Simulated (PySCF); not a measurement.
**The bond of AtI+, level by level**

The task here is to estimate one member of a computed series from the others.

The runs use PySCF 2.14.0; At def2-SVP with ECP60, I def2-SVP with ECP28, scalar-relativistic core potentials.

Set-up of the first run:

Settings of the job:

```yaml
atoms: At, I
charge: 1
basis: At def2-SVP with ECP60, I def2-SVP with ECP28
Hamiltonian: scalar-relativistic core potentials
basis_functions: 52
electrons_treated: 49
masses_in_u: 209.9871, 126.9045
levels: PBE0, PBE, r²SCAN, BP86, LDA, MN15, HF, MP2, SCS-MP2, CCSD, CCSD(T)
grid: 80 radial by 434 angular points
occupations: held fixed by the projection of orbital angular momentum
dissociation_limit: At+ + I, each in its ground configuration
starting_distance_in_angstrom: 2.835
values_of_2S_to_try: 1, 3
```

Launch:

```console
> OMP_NUM_THREADS=1 python dia.py task.json out
```

Steps of the session up to this table: Input; First curve: PBE0; Other states along the same grid; PBE; r²SCAN (meta-GGA); BP86 (GGA); LDA (local density); MN15 (hybrid meta-GGA); UHF; Adding correlation.

One of the session's tables, all rows but one given; the rest of the session is left out.

It belongs to the step «The curves together». Energy (eV) from each level's lowest point:

```
R (Å)    UHF  UHF-MP2  UHF-SCS-MP2  UHF-CCSD  UHF-CCSD(T)
2.325  1.615    1.595        1.642       n/a          n/a
2.433  0.704    0.629        0.669     0.827        0.859
2.541      ?        ?            ?         ?            ?
2.622  0.064    0.000        0.010     0.081        0.091
2.703  0.000    0.012        0.000     0.000        0.001
2.784  0.003    0.102        0.069     0.007        0.000
2.892  0.066    0.315        0.261     0.111        0.090
3.027  0.170    0.649        0.579     0.330        0.294
3.189  0.281    0.981        0.898     0.641        0.606
3.406  0.395    1.287        1.189       n/a          n/a
```

Estimate the missing values for R (Å) = 2.541.

Worked estimate for «UHF». A straight line through the neighbours (2.433, 0.704) and (2.622, 0.064) gives 0.704 + (0.064 − 0.704) × (2.541 − 2.433) / (2.622 − 2.433) = 0.338; a parabola fitted to 4 rows on both sides gives 0.206.

**Answer.** UHF: 0.230; UHF-MP2: 0.128; UHF-SCS-MP2: 0.156; UHF-CCSD: 0.286; UHF-CCSD(T): 0.305. In «UHF» the line misses by +0.108 and the parabola by -0.024.

State 2 has its PBE0 minimum 1.03 eV higher. The other levels ran on the lowest alone.

Caveats from the session: At some levels the lowest empty orbital lies below the highest filled one (the two can be of opposite spin).
